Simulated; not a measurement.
# Ta2Bi2O: a trial structure relaxed, part 3 of 4

Where does this trial cell of Ta2Bi2O go when cell and atoms are let free?

DFT PBE, scalar-relativistic, plane waves, PAW. The steps go on from the part before.

**5. Coarse relaxation, continued**

The end of the coarse run is made exact in the group found at a tolerance of 0.06 Å and reduced to its primitive cell.

input.yaml

```yaml
crystal:
  lattice:
    - [5.2573053432, 0.0, 0.0]
    - [-2.6286526716, 4.5529599827, 0.0]
    - [0.0, 0.0, 6.4410057926]
  atoms:
    - { symbol: Ta, position: [0.0, 0.0, 0.2033322807] }
    - { symbol: Ta, position: [0.0, 0.0, 0.7966677193] }
    - { symbol: Bi, position: [0.3333333333, 0.6666666667, 0.0] }
    - { symbol: Bi, position: [0.6666666667, 0.3333333333, 0.0] }
    - { symbol: O, position: [0.0, 0.0, 0.5] }
basis:
  ecutwfc: 420
kpoints:
  mp_grid: { grid: [6, 6, 4] }
hamiltonian:
  xc: pbe
scf:
  occupations: { method: gaussian, width: 0.1 }
  lower_state_search: "off"
output:
  forces: true
  stress: true
  eigenvalues: true
relax:
  adjacent_minimum: "off"
  f_tol: 0.04
  max_steps: 70
  cell: { stress_tol: 0.4 }
```

Started as:

```
> dft run input.yaml --threads 1 --pin off --max-ram 2560MiB --backend cpu --events-out ev --progress --plain --runs-dir out
```

The program printed, cut to the lines that bear on the results:

```text
[...]
relax step   4: F+E_penalty+E_count = -45220.56595296 eV  Δ(F+E_penalty+E_count) = -6.914e-4 eV  max|allowed force component| = 1.003e-2 eV/Å  Δτ_max = 0.0000 Å  P = +0.051 GPa  Ω = 154.756 Å³  stress off target by 5.98e-2 GPa  SCF on the basis re-selected at this cell (its energy is not [...]
SCF converged after 4 iterations
Free energy (F): -45220.565953 eV
[...]
E sigma→0 (E₀):  -45220.552960 eV
[...]
    - [0.0, 0.0, 6.373133282758544]
  atoms:
    - { symbol: Ta, position: [-3.753616383064229e-36, -2.1855316286220395e-35, 0.20106632406675068] }
    - { symbol: Ta, position: [2.74004293192001e-35, 4.5825663180784524e-36, 0.7989336759332494] }
    - { symbol: Bi, position: [0.3333333333333333, 0.6666666666666667, -6.733123412067924e-20] }
    - { symbol: Bi, position: [0.6666666666666666, 0.3333333333333333, -6.733123412067924e-20] }
    - { symbol: O, position: [6.899264055673717e-35, 7.860863761011522e-35, 0.5] }
```

Wall time 46 s (1 thread of AMD EPYC (Zen 3), shared host); peak memory 0.48 GiB.

**6. Spin check on a coarse mesh**

input.yaml

```yaml
crystal:
  lattice:
    - [5.2951931678, 0.0, 0.0]
    - [-2.6475965839, 4.5857718012, 0.0]
    - [0.0, 0.0, 6.3731332828]
  atoms:
    - { symbol: Ta, position: [0.0, 0.0, 0.2010663241], spin: 1.0 }
    - { symbol: Ta, position: [0.0, 0.0, 0.7989336759], spin: 1.0 }
    - { symbol: Bi, position: [0.3333333333, 0.6666666667, 0.0] }
    - { symbol: Bi, position: [0.6666666667, 0.3333333333, 0.0] }
    - { symbol: O, position: [0.0, 0.0, 0.5] }
basis:
  ecutwfc: 420
kpoints:
  mp_grid: { grid: [6, 6, 4] }
hamiltonian:
  xc: pbe
scf:
  occupations: { method: gaussian, width: 0.1 }
  lower_state_search: "off"
output:
  forces: true
  stress: true
  eigenvalues: true
  populations: true
magnetization:
  spin_polarized: true
```

Started as:

```
> dft run input.yaml --threads 1 --pin off --max-ram 2560MiB --backend cpu --events-out ev --progress --plain --runs-dir out
```

The program printed, cut to the lines that bear on the results:

```text
[...]
SCF converged after 23 iterations
Magnetization: -0.0000 μB (31.0000 up, 31.0000 down)
Absolute magnetization: 0.0001 μB (∫|ρ↑−ρ↓|, with the PAW one-centre terms)
Spin contamination: 0.0000 ħ² per cell (⟨S²⟩ above its minimum at these occupations)
[...]
        0.000000       0.059867      -0.000000
       -0.000000      -0.000000       0.033428
  P = ⅓ Tr σ = 0.0511 GPa (0.511 kbar)
--- Band table (eV; the first three rows and the last of 42) ---
[...]
--- Löwdin populations: 5 sites ---
  site symbol       q [e]    m [muB]
     0     Ta     12.4611    -0.0000
     1     Ta     12.4611    -0.0000
     2     Bi     15.0770     0.0000
     3     Bi     15.0770     0.0000
     4      O      6.5578    -0.0000
  spilling = 0.005903 (of n_electrons = 62.000000)
```

Wall time 49 s (1 thread of AMD EPYC (Zen 3), shared host); peak memory 0.55 GiB.

By site:

```tsv
atom	Löwdin electrons
Ta1	12.46
Ta2	12.46
Bi3	15.08
Bi4	15.08
O5	6.56
```

The Löwdin counts miss 0.37 of the 62 electrons, which the atomic orbitals do not span, so they are no charges.

The same cell is solved with trial moments on Ta. The largest site moment that stays is 0.00 μB and the cell's total 0.00 μB. The workflow keeps spin only above 0.25 μB on a site, so the next run goes without spin.

[end of part 3 of 4]
